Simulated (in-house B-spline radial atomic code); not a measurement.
**Ir²⁺: excited configurations**

Wanted: excitation energies of Ir²⁺ as differences of total energies (ΔSCF).

The numbers are computed with in-house B-spline radial atomic code version 1 (scalar-relativistic (spin-free one-electron X2C) LC-wPBE, spin-polarised, spherical density, exact exchange averaged over the configuration, Fermi nucleus, basis-set limit), except any that are marked as measured or tabulated.

## Step 1: The atom as given

```
element       : iridium (Z = 77)
charge        : +2
electrons     : 75
configuration : [Xe] 4f14 5d7
Hamiltonian   : scalar-relativistic (X2C)
nucleus       : Fermi, rms radius 5.403 fm
```

The outer shells:

[Xe] 4f14 5d7
```
[Xe] core
4f [↑↓][↑↓][↑↓][↑↓][↑↓][↑↓][↑↓]
5d [↑↓][↑↓][↑ ][↑ ][↑ ]
```

Where spins are not typed, each open shell is filled with up spins first.

Input settings:

```ini
Z = 77
electrons = 75.0
configuration = [Xe] 4f14 5d7
hamiltonian = x2c
method = lc_wpbe
spin_polarised = True
nucleus = fermi
rms_radius = 5.4032
mass_number = 193
atomic_mass = 192.962923753
speed_of_light = 137.035999084
exact_exchange = averaged over the configuration
```

The reference is known from an earlier run: -17828.457533 hartree in all. Up to eight levels, counted from the top:

```csv
orbital,occupation,energy (eV),<r> (bohr)
5s up,1,-121.68,0.9849
5s down,1,-120.20,0.9803
4f up,7,-85.285,0.5366
4f down,7,-84.975,0.5345
5p up,3,-79.089,1.139
5p down,3,-76.802,1.131
5d up,5,-29.709,1.604
5d down,2,-27.597,1.626
```

## Step 2: Configuration [Kr] 4d9 4f14 5s2 5p6 5d8

The settings differ from step 1 so:

```diff
@@ -2,3 +2,3 @@
 electrons = 75.0
-configuration = [Xe] 4f14 5d7
+configuration = [Kr] 4d9 4f14 5s2 5p6 5d8
 hamiltonian = x2c
```

Run with:

```sh
python run_scf.py task.json out
```

The settings of every run stand in task.json; they run in order.

From the run's result record (rounded, not every field):

```text
status: converged
scf [iteration, energy, orbital gradient]:
  - [1, -17816.7605254, 0.619]
  - [2, -17817.7056914, 0.0635]
  - [3, -17817.8085448, 0.0171]
  - [4, -17817.8146841, 0.00637]
  - [5, -17817.8155644, 0.00185]
  - [6, -17817.8156328, 0.00111]
  - [7, -17817.8156765, 0.000275]
  - [8, -17817.8156783, 4.63e-05]
  - [9, -17817.8156784, 9.67e-06]
  - [10, -17817.8156784, 1.32e-06]
  - [11, -17817.8156784, 6.92e-08]
energy [hartree]: {"total": -17817.8156784, "kinetic": 20316.6809636, "nuclear": -44667.4260996, "coulomb": 6883.6848909, "exact_exchange": -16.0050147505, "xc": -334.750418558}
orbitals [hartree, bohr; first row names the columns]:
  - ["name", "occ", "eps", "<r>"]
  - ["1s up", 1.0, -2789.1501, 0.016611]
  - ["1s down", 1.0, -2789.1501, 0.016611]
  - ["2s up", 1.0, -489.14632, 0.072775]
  - ["2s down", 1.0, -489.11148, 0.072773]
  - ["2p up", 3.0, -426.86858, 0.06563]
  - ["2p down", 3.0, -426.84078, 0.065628]
  - ["3s up", 1.0, -115.52769, 0.18988]
  - ["3s down", 1.0, -115.51405, 0.18987]
  - ["3p up", 3.0, -97.209085, 0.19043]
  - ["3p down", 3.0, -97.19353, 0.19042]
  - ["3d up", 5.0, -76.266107, 0.17316]
  - ["3d down", 5.0, -76.238964, 0.17317]
  - ["4s up", 1.0, -25.727275, 0.42239]
  - ["4s down", 1.0, -25.666543, 0.42248]
  - ["4p up", 3.0, -19.664143, 0.44802]
  - ["4p down", 3.0, -19.604048, 0.44816]
  - ["4d up", 5.0, -12.01152, 0.47555]
  - ["4d down", 4.0, -11.95365, 0.47584]
  - ["4f up", 7.0, -3.5781231, 0.52329]
  - ["4f down", 7.0, -3.5264157, 0.52329]
  - ["5s up", 1.0, -4.6373339, 0.96979]
  - ["5s down", 1.0, -4.5896569, 0.96828]
  - ["5p up", 3.0, -3.0251424, 1.1163]
  - ["5p down", 3.0, -2.9621345, 1.113]
  - ["5d up", 5.0, -1.1394177, 1.5493]
  - ["5d down", 3.0, -1.0860913, 1.5646]
sum_r [bohr^k]: {"-1": 601.5064, "1": 40.03305, "2": 42.66576}
energy_minus_base [hartree]: 10.6418545
```

It took 3.2 s on 1 thread, shared host.

energy_minus_base is the energy less that of the reference run.

## Step 3: [Xe] 4f13 5d7 6s1

The settings differ from step 2 so:

```diff
@@ -2,3 +2,3 @@
 electrons = 75.0
-configuration = [Kr] 4d9 4f14 5s2 5p6 5d8
+configuration = [Xe] 4f13 5d7 6s1
 hamiltonian = x2c
```

Main fields:

```text
status: converged
scf [iteration, energy, orbital gradient]:
  - [1, -17824.9184968, 0.623]
  - [2, -17825.9987622, 0.0687]
  - [3, -17826.1114741, 0.0176]
  - [4, -17826.1187871, 0.00743]
  - [5, -17826.1199189, 0.00196]
  - [6, -17826.1200135, 0.000922]
  - [7, -17826.1200358, 0.000385]
  - [8, -17826.1200381, 3.65e-05]
  - [9, -17826.1200382, 7.03e-06]
  - [10, -17826.1200382, 1.3e-06]
  - [11, -17826.1200382, 1.79e-07]
energy [hartree]: {"total": -17826.1200382, "kinetic": 20325.8335167, "nuclear": -44679.929934, "coulomb": 6878.86584369, "exact_exchange": -15.9829689463, "xc": -334.906495623}
orbitals [hartree, bohr; first row names the columns]:
  - ["name", "occ", "eps", "<r>"]
  - ["1s up", 1.0, -2788.9912, 0.016611]
  - ["1s down", 1.0, -2788.9904, 0.016611]
  - ["2s up", 1.0, -489.02932, 0.072782]
  - ["2s down", 1.0, -489.01967, 0.072782]
  - ["2p up", 3.0, -426.74212, 0.065638]
  - ["2p down", 3.0, -426.73448, 0.065637]
  - ["3s up", 1.0, -115.60733, 0.18994]
  - ["3s down", 1.0, -115.57794, 0.18991]
  - ["3p up", 3.0, -97.286116, 0.1905]
  - ["3p down", 3.0, -97.256028, 0.19047]
  - ["3d up", 5.0, -76.316015, 0.17328]
  - ["3d down", 5.0, -76.289473, 0.17324]
  - ["4s up", 1.0, -25.823812, 0.42248]
  - ["4s down", 1.0, -25.770119, 0.42257]
  - ["4p up", 3.0, -19.760839, 0.44821]
  - ["4p down", 3.0, -19.709355, 0.4483]
  - ["4d up", 5.0, -12.109484, 0.47596]
  - ["4d down", 5.0, -12.057011, 0.47607]
  - ["5s up", 1.0, -4.7742717, 0.96825]
  - ["5s down", 1.0, -4.6971501, 0.96584]
  - ["5p up", 3.0, -3.1596308, 1.114]
  - ["5p down", 3.0, -3.0563433, 1.1056]
  - ["4f up", 7.0, -3.6955785, 0.52393]
  - ["4f down", 6.0, -3.6388987, 0.5232]
  - ["5d up", 5.0, -1.2541147, 1.5187]
  - ["5d down", 2.0, -1.1567264, 1.5256]
  - ["6s up", 1.0, -1.0008877, 2.4382]
sum_r [bohr^k]: {"-1": 601.6699, "1": 40.60496, "2": 45.39209}
energy_minus_base [hartree]: 2.33749478
```

It took 3.6 s on 1 thread, shared host.

## Step 4: [Xe] 4f13 5d7 6p1

The settings differ from step 3 so:

```diff
@@ -2,3 +2,3 @@
 electrons = 75.0
-configuration = [Xe] 4f13 5d7 6s1
+configuration = [Xe] 4f13 5d7 6p1
 hamiltonian = x2c
```

Main fields:

```text
status: converged
scf [iteration, energy, orbital gradient]:
  - [1, -17824.5879594, 0.623]
  - [2, -17825.6785575, 0.0675]
  - [3, -17825.8099847, 0.017]
  - [4, -17825.8186655, 0.00644]
  - [5, -17825.8200342, 0.00195]
  - [6, -17825.8201472, 0.00109]
  - [7, -17825.820177, 0.00039]
  - [8, -17825.8201792, 4.94e-05]
  - [9, -17825.8201794, 8.78e-06]
  - [10, -17825.8201794, 7.27e-07]
energy [hartree]: {"total": -17825.8201794, "kinetic": 20325.3022155, "nuclear": -44674.8265559, "coulomb": 6874.38479374, "exact_exchange": -15.8397537937, "xc": -334.840878992}
orbitals [hartree, bohr; first row names the columns]:
  - ["name", "occ", "eps", "<r>"]
  - ["1s up", 1.0, -2789.0509, 0.016611]
  - ["1s down", 1.0, -2789.0506, 0.016611]
  - ["2s up", 1.0, -489.08759, 0.072782]
  - ["2s down", 1.0, -489.07815, 0.072782]
  - ["2p up", 3.0, -426.80035, 0.065638]
  - ["2p down", 3.0, -426.7927, 0.065637]
  - ["3s up", 1.0, -115.66598, 0.18994]
  - ["3s down", 1.0, -115.63679, 0.18991]
  - ["3p up", 3.0, -97.344771, 0.1905]
  - ["3p down", 3.0, -97.314812, 0.19047]
  - ["3d up", 5.0, -76.374625, 0.17328]
  - ["3d down", 5.0, -76.348162, 0.17324]
  - ["4s up", 1.0, -25.882593, 0.42248]
  - ["4s down", 1.0, -25.829148, 0.42257]
  - ["4p up", 3.0, -19.819495, 0.4482]
  - ["4p down", 3.0, -19.768366, 0.4483]
  - ["4d up", 5.0, -12.168027, 0.47595]
  - ["4d down", 5.0, -12.115976, 0.47607]
  - ["5s up", 1.0, -4.8325979, 0.96862]
  - ["5s down", 1.0, -4.7557368, 0.96584]
  - ["5p up", 3.0, -3.2163638, 1.1109]
  - ["5p down", 3.0, -3.1149773, 1.1052]
  - ["4f up", 7.0, -3.7540872, 0.52391]
  - ["4f down", 6.0, -3.6978151, 0.52318]
  - ["5d up", 5.0, -1.3055146, 1.5102]
  - ["5d down", 2.0, -1.2121825, 1.5154]
  - ["6p up", 1.0, -0.7125014, 3.0258]
sum_r [bohr^k]: {"-1": 601.6017, "1": 41.11937, "2": 48.74157}
energy_minus_base [hartree]: 2.63735353
```

Wall time 3.4 s (1 thread, shared host).

## Step 5: [Kr] 4d10 4f14 5s2 5p5 5d7 6d1

The settings differ from step 4 so:

```diff
@@ -2,3 +2,3 @@
 electrons = 75.0
-configuration = [Xe] 4f13 5d7 6p1
+configuration = [Kr] 4d10 4f14 5s2 5p5 5d7 6d1
 hamiltonian = x2c
```

Main fields:

```text
status: converged
scf [iteration, energy, orbital gradient]:
  - [1, -17824.6458315, 0.622]
  - [2, -17825.8352241, 0.09]
  - [3, -17825.96237, 0.019]
  - [4, -17825.9727688, 0.00637]
  - [5, -17825.9743958, 0.00357]
  - [6, -17825.9745396, 0.00181]
  - [7, -17825.9745767, 0.000317]
  - [8, -17825.9745798, 5.66e-05]
  - [9, -17825.97458, 8.83e-06]
  - [10, -17825.97458, 2.95e-07]
energy [hartree]: {"total": -17825.97458, "kinetic": 20324.1483392, "nuclear": -44688.0938798, "coulomb": 6889.19043508, "exact_exchange": -15.8459537504, "xc": -335.373520797}
orbitals [hartree, bohr; first row names the columns]:
  - ["name", "occ", "eps", "<r>"]
  - ["1s up", 1.0, -2788.8664, 0.016611]
  - ["1s down", 1.0, -2788.8623, 0.016611]
  - ["2s up", 1.0, -488.83175, 0.072778]
  - ["2s down", 1.0, -488.82082, 0.072778]
  - ["2p up", 3.0, -426.55345, 0.065633]
  - ["2p down", 3.0, -426.54281, 0.065632]
  - ["3s up", 1.0, -115.32354, 0.18991]
  - ["3s down", 1.0, -115.31831, 0.18991]
  - ["3p up", 3.0, -97.003955, 0.19047]
  - ["3p down", 3.0, -96.997776, 0.19047]
  - ["3d up", 5.0, -76.041413, 0.17324]
  - ["3d down", 5.0, -76.032269, 0.17324]
  - ["4s up", 1.0, -25.599001, 0.42337]
  - ["4s down", 1.0, -25.586374, 0.4234]
  - ["4p up", 3.0, -19.554043, 0.44959]
  - ["4p down", 3.0, -19.542084, 0.44958]
  - ["4d up", 5.0, -11.921946, 0.47868]
  - ["4d down", 5.0, -11.907604, 0.47838]
  - ["4f up", 7.0, -3.5301126, 0.53548]
  - ["4f down", 7.0, -3.5062648, 0.53217]
  - ["5s up", 1.0, -4.8483836, 0.97872]
  - ["5s down", 1.0, -4.7355562, 0.97338]
  - ["5p up", 3.0, -3.2634443, 1.1234]
  - ["5p down", 2.0, -3.1324171, 1.1182]
  - ["5d up", 5.0, -1.3831869, 1.5087]
  - ["5d down", 2.0, -1.2657138, 1.5412]
  - ["6d up", 1.0, -0.41503565, 4.7218]
sum_r [bohr^k]: {"-1": 601.7734, "1": 42.53677, "2": 62.69132}
energy_minus_base [hartree]: 2.48295297
```

Run time: 4 s. Hardware: 1 thread, shared host.

## Step 6: Configuration [Kr] 4d9 4f14 5s2 5p6 5d7 6d1

The settings differ from step 5 so:

```diff
@@ -2,3 +2,3 @@
 electrons = 75.0
-configuration = [Kr] 4d10 4f14 5s2 5p5 5d7 6d1
+configuration = [Kr] 4d9 4f14 5s2 5p6 5d7 6d1
 hamiltonian = x2c
```

Main fields:

```text
status: converged
scf [iteration, energy, orbital gradient]:
  - [1, -17815.8437076, 0.618]
  - [2, -17816.916887, 0.071]
  - [3, -17817.0831928, 0.0191]
  - [4, -17817.0938667, 0.0066]
  - [5, -17817.0954975, 0.0021]
  - [6, -17817.0956092, 0.00116]
  - [7, -17817.09566, 0.000356]
  - [8, -17817.095662, 3.04e-05]
  - [9, -17817.0956621, 6.16e-06]
  - [10, -17817.0956621, 2.31e-07]
energy [hartree]: {"total": -17817.0956621, "kinetic": 20316.0521694, "nuclear": -44644.8039161, "coulomb": 6861.98561518, "exact_exchange": -15.8270471199, "xc": -334.50248342}
orbitals [hartree, bohr; first row names the columns]:
  - ["name", "occ", "eps", "<r>"]
  - ["1s up", 1.0, -2789.4451, 0.016611]
  - ["1s down", 1.0, -2789.4452, 0.016611]
  - ["2s up", 1.0, -489.44551, 0.072775]
  - ["2s down", 1.0, -489.40711, 0.072773]
  - ["2p up", 3.0, -427.16737, 0.06563]
  - ["2p down", 3.0, -427.13676, 0.065627]
  - ["3s up", 1.0, -115.82367, 0.18988]
  - ["3s down", 1.0, -115.8089, 0.18987]
  - ["3p up", 3.0, -97.505151, 0.19043]
  - ["3p down", 3.0, -97.488272, 0.19041]
  - ["3d up", 5.0, -76.563187, 0.17316]
  - ["3d down", 5.0, -76.533531, 0.17317]
  - ["4s up", 1.0, -26.023104, 0.42238]
  - ["4s down", 1.0, -25.959226, 0.42248]
  - ["4p up", 3.0, -19.959786, 0.44802]
  - ["4p down", 3.0, -19.896866, 0.44816]
  - ["4d up", 5.0, -12.307399, 0.47556]
  - ["4d down", 4.0, -12.246263, 0.47581]
  - ["4f up", 7.0, -3.8742529, 0.52325]
  - ["4f down", 7.0, -3.8172875, 0.52254]
  - ["5s up", 1.0, -4.9348044, 0.96793]
  - ["5s down", 1.0, -4.8623404, 0.96484]
  - ["5p up", 3.0, -3.3168192, 1.1092]
  - ["5p down", 3.0, -3.2183777, 1.1038]
  - ["5d up", 5.0, -1.3972823, 1.4871]
  - ["5d down", 2.0, -1.3103136, 1.5045]
  - ["6d up", 1.0, -0.41657212, 4.6988]
sum_r [bohr^k]: {"-1": 601.2128, "1": 42.67681, "2": 62.45333}
energy_minus_base [hartree]: 11.3618709
```

Run time: 3.8 s. Hardware: 1 thread, shared host.

## Step 7: [Kr] 4d9 4f14 5s2 5p6 5d7 6f1

The settings differ from step 6 so:

```diff
@@ -2,3 +2,3 @@
 electrons = 75.0
-configuration = [Kr] 4d9 4f14 5s2 5p6 5d7 6d1
+configuration = [Kr] 4d9 4f14 5s2 5p6 5d7 6f1
 hamiltonian = x2c
```

Main fields:

```text
status: converged
scf [iteration, energy, orbital gradient]:
  - [1, -17815.5435439, 0.618]
  - [2, -17816.7477351, 0.071]
  - [3, -17816.8693267, 0.0182]
  - [4, -17816.8774897, 0.0079]
  - [5, -17816.8790221, 0.00212]
  - [6, -17816.8791707, 0.00109]
  - [7, -17816.8792108, 0.000344]
  - [8, -17816.8792134, 5.55e-05]
  - [9, -17816.8792136, 9.64e-06]
  - [10, -17816.8792136, 8.66e-07]
  - [11, -17816.8792136, 1.02e-07]
energy [hartree]: {"total": -17816.8792136, "kinetic": 20315.84113, "nuclear": -44637.2277654, "coulomb": 6854.81583691, "exact_exchange": -15.8278108519, "xc": -334.480604275}
orbitals [hartree, bohr; first row names the columns]:
  - ["name", "occ", "eps", "<r>"]
  - ["1s up", 1.0, -2789.5436, 0.016611]
  - ["1s down", 1.0, -2789.5437, 0.016611]
  - ["2s up", 1.0, -489.5439, 0.072775]
  - ["2s down", 1.0, -489.50575, 0.072773]
  - ["2p up", 3.0, -427.26583, 0.06563]
  - ["2p down", 3.0, -427.23543, 0.065627]
  - ["3s up", 1.0, -115.92125, 0.18988]
  - ["3s down", 1.0, -115.90652, 0.18987]
  - ["3p up", 3.0, -97.602736, 0.19043]
  - ["3p down", 3.0, -97.585907, 0.19041]
  - ["3d up", 5.0, -76.660846, 0.17316]
  - ["3d down", 5.0, -76.631334, 0.17317]
  - ["4s up", 1.0, -26.120236, 0.42238]
  - ["4s down", 1.0, -26.056532, 0.42248]
  - ["4p up", 3.0, -20.056904, 0.44802]
  - ["4p down", 3.0, -19.994148, 0.44816]
  - ["4d up", 5.0, -12.404461, 0.47555]
  - ["4d down", 4.0, -12.343532, 0.47581]
  - ["4f up", 7.0, -3.9710509, 0.52317]
  - ["4f down", 7.0, -3.9143953, 0.52249]
  - ["5s up", 1.0, -5.0294971, 0.96772]
  - ["5s down", 1.0, -4.958256, 0.96459]
  - ["5p up", 3.0, -3.4107029, 1.109]
  - ["5p down", 3.0, -3.3134444, 1.1032]
  - ["5d up", 5.0, -1.4902542, 1.4867]
  - ["5d down", 2.0, -1.4030561, 1.5003]
  - ["6f up", 1.0, -0.19783497, 9.314]
sum_r [bohr^k]: {"-1": 601.1144, "1": 47.27732, "2": 138.9954}
energy_minus_base [hartree]: 11.5783193
```

It took 4.1 s on 1 thread, shared host.

## Step 8: All configurations in order

| net move | configuration | 2|M_S|+1 | energy above the reference (eV) | largest <r> (bohr) |
| --- | --- | --- | --- | --- |
| 4f → 6s | [Xe] 4f13 5d7 6s1 | 6 | 63.606 | 2.44 |
| 5p → 6d | [Kr] 4d10 4f14 5s2 5p5 5d7 6d1 | 6 | 67.565 | 4.72 |
| 4f → 6p | [Xe] 4f13 5d7 6p1 | 6 | 71.766 | 3.03 |
| 4d → 5d | [Kr] 4d9 4f14 5s2 5p6 5d8 | 4 | 289.58 | 1.56 |
| 4d → 6d | [Kr] 4d9 4f14 5s2 5p6 5d7 6d1 | 6 | 309.17 | 4.70 |
| 4d → 6f | [Kr] 4d9 4f14 5s2 5p6 5d7 6f1 | 6 | 315.06 | 9.31 |

The lowest of them is 4f → 6s at 63.606 eV and the highest 4d → 6f at 315.06 eV. 6 of them lie more than 60 % above minus the reference's highest level (27.597 eV), in the range where a state can decay by emitting an electron. Two partly filled shells share a symmetry and can mix in the average, which may lower the energy, for: 4d → 5d; 4d → 6d; 4d → 6f. The reference has 2|M_S|+1 = 4; 5 of the configurations differ from it in spin. These are spherical averages at the typed spins, not spectroscopic levels.
